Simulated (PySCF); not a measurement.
# C2H4N2OSSi: runs on many settings

Aim: see how C2H4N2OSSi (`[SiH3]Oc1cnsn1`) answers to the choice of functional, basis, grid and SCF options, and what happens with inputs that are wrong on purpose.

The runs use PySCF 2.14.0, with density-fitted response routines of our own; the level of theory stands in each step. All values are computed, except where a source is named. Atoms count from 0, in the outputs and in this text.

## (1) The molecule as given

11 atoms, charge 0, multiplicity 1; geometry from: GFN2-xTB.

Bonds of the start (Å): Si0–O1 1.65, O1–C2 1.32, C2–C3 1.42, C3–N4 1.31, N4–S5 1.62, S5–N6 1.62, N6–C2 1.32, Si0–H7 1.46, Si0–H8 1.46, Si0–H9 1.46, C3–H10 1.07.

## (2) Shielding tensors: WP04/pcSseg-1

Job settings and geometry (Å):

```
{"job": {"kind": "nmr", "xc": "WP04", "basis": "pcSseg-1", "pop": true, "scf": {"aux": "def2-qzvpp-jkfit"}}, "charge": 0, "multiplicity": 1}
Si    -1.911544    -0.516052    -0.679797
O     -0.837074     0.378040     0.201480
C      0.466687     0.208678     0.230620
C      1.373021     0.989329     0.999373
N      2.615941     0.611981     0.846489
S      2.672774    -0.638007    -0.186582
N      1.076713    -0.726276    -0.469420
H     -1.845510    -1.913078    -0.262079
H     -3.112592     0.184797    -0.250618
H     -1.610188    -0.383322    -2.101781
H      1.117197     1.806581     1.646351
```

With the program's defaults for keys left out, this is: GIAO WP04/pcSseg-1 NMR shielding, non-relativistic, gas phase.

On the command line:

```bash
$ OMP_NUM_THREADS=1 python probes_run.py task.json out
```

One launch serves the whole session: the jobs run in the order shown.

Log:

```text
final grid: 100768 points
cycle   1  E = -963.4967586712  dE =  1.352e+00  |g| = 1.002e+00  |ddm| = 3.466e+00
cycle   2  E = -963.1078133635  dE =  3.889e-01  |g| = 1.701e+00  |ddm| = 1.846e+00
cycle   3  E = -963.6544834794  dE = -5.467e-01  |g| = 2.661e-01  |ddm| = 1.423e+00
cycle   4  E = -963.6625127232  dE = -8.029e-03  |g| = 1.904e-01  |ddm| = 3.306e-01
cycle   5  E = -963.6699382376  dE = -7.426e-03  |g| = 4.631e-02  |ddm| = 1.503e-01
cycle   6  E = -963.6703359953  dE = -3.978e-04  |g| = 2.342e-02  |ddm| = 5.271e-02
cycle   7  E = -963.6704503784  dE = -1.144e-04  |g| = 6.887e-03  |ddm| = 2.022e-02
cycle   8  E = -963.6704600617  dE = -9.683e-06  |g| = 2.115e-03  |ddm| = 6.326e-03
cycle   9  E = -963.6704611799  dE = -1.118e-06  |g| = 5.669e-04  |ddm| = 2.539e-03
cycle  10  E = -963.6704612550  dE = -7.512e-08  |g| = 2.096e-04  |ddm| = 6.795e-04
cycle  11  E = -963.6704612648  dE = -9.778e-09  |g| = 4.438e-05  |ddm| = 1.901e-04
cycle  12  E = -963.6704612652  dE = -4.200e-10  |g| = 3.783e-06  |ddm| = 3.670e-05
converged SCF energy = -963.6704612652

GIAO shielding tensors (ppm)
atom      isotropic    diamagn.    paramagn.     s11        s22        s33       span
  0 Si     380.651     881.843    -501.192    355.481    359.729    426.744     71.263
  1 O      224.901     400.165    -175.264    107.466    250.993    316.244    208.777
  2 C        3.873     250.868    -246.995    -61.953     18.837     54.734    116.687
  3 C       30.575     253.418    -222.843    -46.826     22.631    115.920    162.745
  4 N     -156.651     329.649    -486.299   -437.249   -222.861    190.158    627.406
  5 S      -18.062    1060.757   -1078.819   -210.358     66.011     90.162    300.520
  6 N      -82.866     332.668    -415.534   -292.813   -136.053    180.268    473.081
  7 H       27.497      30.437      -2.940     24.529     25.944     32.017      7.488
  8 H       27.797      30.094      -2.297     23.866     26.664     32.861      8.995
  9 H       27.496      30.429      -2.933     24.528     25.939     32.021      7.493
 10 H       24.107      30.360      -6.253     21.256     24.693     26.370      5.114
```

Wall time 43 s (1 thread of Intel Xeon Platinum 8259CL at 2.50GHz, shared host); peak memory 0.73 GiB.

The references, computed at this level on geometries of the same kind, shield at (ppm): 1H TMS 32.00, 13C TMS 175.1, 29Si TMS 334.3, 15N NH3 249.2, 17O H2O 319.3. Their shielding less the atom's gives the shift. The references are single molecules in the gas phase, so shifts against H2O, NH3, PH3, H3PO4 or CFCl3 are not on the usual liquid scales and can be off by tens of ppm. Atoms listed in one row are averaged.

| atoms | environment | σ (ppm) | δ (ppm) |
| --- | --- | --- | --- |
| C2 | aromatic carbon bearing oxygen | 3.9 | 171.2 |
| C3 | aromatic CH next to a ring nitrogen | 30.6 | 144.5 |
| H10 | hydrogen on an aromatic CH next to a ring nitrogen | 24.11 | 7.89 |
| H7, H8, H9 | hydrogen on a silicon bonded to O | 27.60 | 4.40 |
| Si0 | silicon bonded to O, 3 H | 380.7 | -46.3 |
| O1 | oxygen bonded to C, Si | 224.9 | 94.4 |
| N4 | pyridine-type nitrogen of an azole | -156.7 | 405.9 |
| N6 | pyridine-type nitrogen of an azole | -82.9 | 332.1 |
| S5 | aromatic ring sulfur | -18 | – |

The run also stored atomic charges by several schemes (e):

| atoms | Mulliken | IAO | Hirshfeld | ESP fit |
| --- | --- | --- | --- | --- |
| Si0 | 0.86 | 0.99 | 0.45 | 0.66 |
| O1 | -0.63 | -0.61 | -0.21 | -0.59 |
| C2 | 0.44 | 0.30 | 0.13 | 0.75 |
| C3 | 0.16 | -0.08 | 0.00 | -0.05 |
| N4 | -0.46 | -0.46 | -0.20 | -0.40 |
| S5 | 0.53 | 0.69 | 0.25 | 0.34 |
| N6 | -0.56 | -0.54 | -0.23 | -0.53 |

Mayer bond orders: Si0–O1 0.84, O1–C2 0.99, C2–C3 1.19, C3–N4 1.57, N4–S5 1.20, S5–N6 1.15, N6–C2 1.51.

Ring of atoms C2, C3, N4, S5, N6: NICS(0) -12.8, NICS(1) -11.0, NICS(1)zz -27.5 ppm (means of both faces).

The fields below are evaluated on a grid from the run's orbitals.

Frontier orbitals at WP04/pcSseg-1, with the share of their density that lies nearest to each atom:

| orbital | energy (eV) | lies on |
| --- | --- | --- |
| HOMO | -8.57 | S5 39 %; O1 16 %; C2, C3 about 15 % each |
| LUMO | -3.63 | N4 29 %; S5 21 %; N6 20 % |

ELF in a plane through or near 9 of the atoms.

Ten even steps from ' ' (0.00) to '@' (1.00):
```
                                                        
                                                        
                                                        
                --==..                                  
            ==@@@@@@@@..              --%%%%**..        
            ++@@@@@@@@::    ==++--    %%@@@@@@%%..      
            ..##@@@@%%..  ..##%%##..  @@@@@@@@@@==      
        ....  --##++++--..--%%%%%%==::@@@@@@@@@@++      
    ..==##**++++--%%==%%++**++::==**..==@@@@@@%%--      
    --**@@@@****%%--##**==::%%##%%==++**::**##--        
    --**@@@@--..**::..++====::::==..++##  ....          
    ..--++**##%%##----######::    ......::::            
          ..++==..--%%::######..  ..----::..            
          ::==..**::####**@@@@==    ......              
        ..++%%**::::==++##@@%%==                        
        ..**@@@@@@**::..--****..                        
          --**####==                                    
            ::::::..                                    
                                                        
                                                        
```
The map spans 11.0 Å across and 8.8 Å up, centred on the molecule. Atoms in the plane (x, y in Å): Si0 (2.1, 0.0), O1 (0.6, 0.7), C2 (-0.6, 0.1), C3 (-1.8, 0.7), N4 (-2.8, -0.1), S5 (-2.2, -1.6), N6 (-0.7, -1.2), H8 (2.9, 1.2), H10 (-2.0, 1.8).

log10 of the density (e/Å³) in the same plane.

Values, 10 rows by 14 columns:
```
-4.0 -4.0 -4.0 -4.0 -4.0 -4.0 -4.0 -4.0 -4.0 -4.0 -4.0 -4.0 -4.0 -4.0
-4.0 -4.0 -4.0 -3.6 -3.2 -3.3 -3.9 -4.0 -4.0 -3.8 -3.5 -3.6 -4.0 -4.0
-4.0 -4.0 -3.4 -1.9 -1.0 -1.3 -2.3 -2.2 -2.2 -2.4 -1.9 -2.1 -2.9 -3.8
-4.0 -3.5 -2.4 -1.2  0.1 -0.3 -1.3 -0.5 -0.5 -1.1 -0.3 -0.8 -2.2 -3.3
-4.0 -2.3 -1.2 -0.3  0.3  0.3  0.0  0.7  0.8 -0.4  0.0 -0.6 -2.1 -3.3
-4.0 -1.9 -0.6  0.9  0.3 -0.3  0.4 -0.3 -0.5  0.9 -0.3 -1.3 -2.6 -3.7
-4.0 -2.5 -1.4 -0.2  0.4  0.2  2.5 -0.3 -1.3 -0.8 -0.9 -1.8 -3.1 -4.0
-3.7 -2.9 -1.7 -0.2  0.6 -0.2 -0.2 -0.9 -1.8 -2.1 -2.2 -2.7 -3.7 -4.0
-3.3 -3.3 -2.4 -1.4 -1.1 -1.7 -2.1 -2.4 -3.2 -3.5 -3.6 -4.0 -4.0 -4.0
-3.5 -3.7 -3.6 -2.8 -2.6 -3.0 -3.7 -4.0 -4.0 -4.0 -4.0 -4.0 -4.0 -4.0
```
The map spans 11.0 Å across and 8.8 Å up, centred on the molecule. Atoms in the plane (x, y in Å): Si0 (2.1, 0.0), O1 (0.6, 0.7), C2 (-0.6, 0.1), C3 (-1.8, 0.7), N4 (-2.8, -0.1), S5 (-2.2, -1.6), N6 (-0.7, -1.2), H8 (2.9, 1.2), H10 (-2.0, 1.8).

On the surface of density 0.002 e/bohr³ the electrostatic potential runs from -1.43 V near N4 to 1.94 V near Si0.

## (3) J couplings: PBE0/pcSseg-1

The job, as its differences from that of step 2:

```diff
@@ -1,2 +1,2 @@
-{"job": {"kind": "nmr", "xc": "WP04", "basis": "pcSseg-1", "pop": true, "scf": {"aux": "def2-qzvpp-jkfit"}}, "charge": 0, "multiplicity": 1}
+{"job": {"kind": "j", "xc": "PBE0", "basis": "pcSseg-1"}, "charge": 0, "multiplicity": 1}
 Si    -1.911544    -0.516052    -0.679797
```

Level: PBE0/pcSseg-1 indirect spin-spin coupling, non-relativistic, gas phase.

Log:

```text
coarse grid: 11112 points
cycle   1  E = -950.2958812761  dE =  1.441e+00  |g| = 6.428e-01  |ddm| = 3.445e+00
cycle   2  E = -950.2064606022  dE =  8.942e-02  |g| = 9.493e-01  |ddm| = 1.099e+00
cycle   3  E = -950.3664287296  dE = -1.600e-01  |g| = 1.199e-01  |ddm| = 7.462e-01
cycle   4  E = -950.3683208858  dE = -1.892e-03  |g| = 7.569e-02  |ddm| = 1.460e-01
cycle   5  E = -950.3694828838  dE = -1.162e-03  |g| = 1.754e-02  |ddm| = 6.002e-02
cycle   6  E = -950.3695412073  dE = -5.832e-05  |g| = 8.009e-03  |ddm| = 2.069e-02
cycle   7  E = -950.3695551272  dE = -1.392e-05  |g| = 2.069e-03  |ddm| = 7.214e-03
cycle   8  E = -950.3695559952  dE = -8.680e-07  |g| = 6.906e-04  |ddm| = 2.030e-03
final grid: 100768 points
cycle   9  E = -950.4186610586  dE = -1.005e-05  |g| = 1.039e-02  |ddm| = 2.271e-02
cycle  10  E = -950.4186271009  dE =  3.396e-05  |g| = 1.637e-02  |ddm| = 2.002e-02
cycle  11  E = -950.4186825341  dE = -5.543e-05  |g| = 5.052e-04  |ddm| = 1.286e-02
cycle  12  E = -950.4186825570  dE = -2.294e-08  |g| = 3.786e-04  |ddm| = 5.731e-04
cycle  13  E = -950.4186825872  dE = -3.018e-08  |g| = 8.683e-05  |ddm| = 3.252e-04
cycle  14  E = -950.4186825887  dE = -1.426e-09  |g| = 3.938e-05  |ddm| = 9.313e-05
cycle  15  E = -950.4186825890  dE = -3.251e-10  |g| = 8.459e-06  |ddm| = 3.265e-05
converged SCF energy = -950.4186825890

Indirect spin-spin couplings (Hz)
  i      j    bonds     total        FC       PSO       DSO        SD
  0 Si   1 O    1    -13.166    -9.423    -4.489     0.060     0.686
  0 Si   2 C    2      2.475     2.330     0.142     0.027    -0.024
  0 Si   3 C    3     -2.448    -2.132    -0.229     0.055    -0.142
  0 Si   6 N    3      1.859     1.731     0.076     0.014     0.038
  0 Si   7 H    1   -218.615  -219.009     1.143    -0.268    -0.482
  0 Si   8 H    1   -223.580  -223.972     1.079    -0.258    -0.431
  0 Si   9 H    1   -218.674  -219.068     1.143    -0.268    -0.482
  0 Si  10 H    4      0.255     0.345    -0.232     0.216    -0.074
  1 O    2 C    1     -0.439    -4.512     4.277    -0.205         -
  1 O    3 C    2    -12.451   -13.186     0.750    -0.015         -
  1 O    4 N    3     -0.581    -0.511     0.104    -0.018    -0.157
  1 O    6 N    2      2.792     3.205    -1.081     0.003     0.665
  1 O    7 H    2     -2.227    -2.328    -0.037     0.138         -
  1 O    8 H    2    -14.858   -14.874     0.038    -0.022         -
  1 O    9 H    2     -2.238    -2.339    -0.037     0.138         -
  1 O   10 H    3      1.239     1.172     0.101    -0.033         -
  2 C    3 C    1     83.993    88.437    -4.834     0.390         -
  2 C    4 N    2      3.522     2.674     0.316    -0.018     0.550
  2 C    5 S    2      1.705     0.659     1.040     0.005         -
  2 C    6 N    1    -15.769   -20.016     5.690    -0.154    -1.288
  2 C    7 H    3     -0.060     0.047    -0.089    -0.018         -
  2 C    8 H    3      5.341     5.512     0.263    -0.434         -
  2 C    9 H    3     -0.070     0.038    -0.088    -0.020         -
  2 C   10 H    2      8.843     9.402    -0.451    -0.109         -
  3 C    4 N    1    -11.588   -16.629     6.350    -0.110    -1.199
  3 C    5 S    2     -1.521    -0.981    -0.532    -0.008         -
  3 C    6 N    2      1.716     0.883     0.319    -0.006     0.520
  3 C    7 H    4      0.159     0.207     0.155    -0.204         -
  3 C    8 H    4     -0.267    -0.213     0.149    -0.203         -
  3 C    9 H    4      0.164     0.213     0.156    -0.204         -
  3 C   10 H    1    187.607   186.525    -0.031     1.112         -
  4 N    5 S    1     19.759    13.682     6.209    -0.019    -0.113
  4 N    6 N    2      1.586     4.016    -2.808    -0.007     0.385
  4 N   10 H    2    -10.459   -11.475     0.938     0.130    -0.051
  5 S    6 N    1     20.056    15.139     4.877    -0.021     0.060
  5 S   10 H    3      5.391     5.381     0.186    -0.176         -
  6 N    7 H    4     -0.320    -0.314     0.094    -0.112     0.012
  6 N    9 H    4     -0.315    -0.310     0.094    -0.112     0.012
  6 N   10 H    3     -0.581    -0.794    -0.062     0.228     0.046
  7 H    8 H    2      6.729     8.232     0.952    -2.454         -
  7 H    9 H    2      7.734     9.008     0.809    -2.083         -
  7 H   10 H    5     -0.253    -0.001     0.732    -0.985         -
  8 H    9 H    2      6.748     8.250     0.952    -2.455         -
  9 H   10 H    5     -0.255    -0.001     0.733    -0.986         -
```

Run time: 36 s. Hardware: 1 thread of Intel Xeon Platinum 8259CL at 2.50GHz, shared host; peak memory 0.77 GiB.

This basis has no tight s functions, so the Fermi-contact terms are rough.

A choice of the couplings up to four bonds, sorted by the number of bonds, with means over like pairs; isotopes 13C, 1H, 15N, 17O, 33S, 29Si:

| pair | bonds | J (Hz) | Fermi contact (Hz) | dihedral (°) |
| --- | --- | --- | --- | --- |
| Si0–H7 | 1 | -220.3 | -220.7 | – |
| C3–H10 | 1 | 187.6 | 186.5 | – |
| C2–C3 | 1 | 84.0 | 88.4 | – |
| S5–N6 | 1 | 20.1 | 15.1 | – |
| N4–S5 | 1 | 19.8 | 13.7 | – |
| C2–N6 | 1 | -15.8 | -20.0 | – |
| Si0–O1 | 1 | -13.2 | -9.4 | – |
| C3–N4 | 1 | -11.6 | -16.6 | – |
| O1–C3 | 2 | -12.5 | -13.2 | – |
| N4–H10 | 2 | -10.5 | -11.5 | – |
| C2–H10 | 2 | 8.8 | 9.4 | – |
| H7–H8 | 2 | 7.1 | 8.5 | – |
| O1–H7 | 2 | -6.4 | -6.5 | – |
| C2–N4 | 2 | 3.5 | 2.7 | – |
| O1–N6 | 2 | 2.8 | 3.2 | – |
| Si0–C2 | 2 | 2.5 | 2.3 | – |
| C3–N6 | 2 | 1.7 | 0.9 | – |
| S5–H10 | 3 | 5.4 | 5.4 | -180 |
| Si0–C3 | 3 | -2.4 | -2.1 | -180 |
| Si0–N6 | 3 | 1.9 | 1.7 | 0 |
| C2–H7 | 3 | 1.7 | 1.9 | – |
| O1–H10 | 3 | 1.2 | 1.2 | 0 |

The spin-dipole term was solved for some atoms only; pairs without it lack that part.

The response was solved for the nuclei of C, H, N, Si alone, so couplings that need other nuclei can be missing.

Quadrupole couplings from the field gradients of the same density:

| atom | isotope | eQq/h (MHz) | η |
| --- | --- | --- | --- |
| S5 | 33S | -41.3 | 0.60 |
| O1 | 17O | -9.539 | 0.12 |
| N4 | 14N | -4.929 | 0.04 |
| N6 | 14N | -3.881 | 0.42 |

Joined with the shifts from before (WP04/pcSseg-1, unscaled), the couplings predict the line list below for 300 MHz.

1H NMR δ 7.89 (s, 1H), 4.40 (s, 3H).

(Continued in part 2 of 2.)
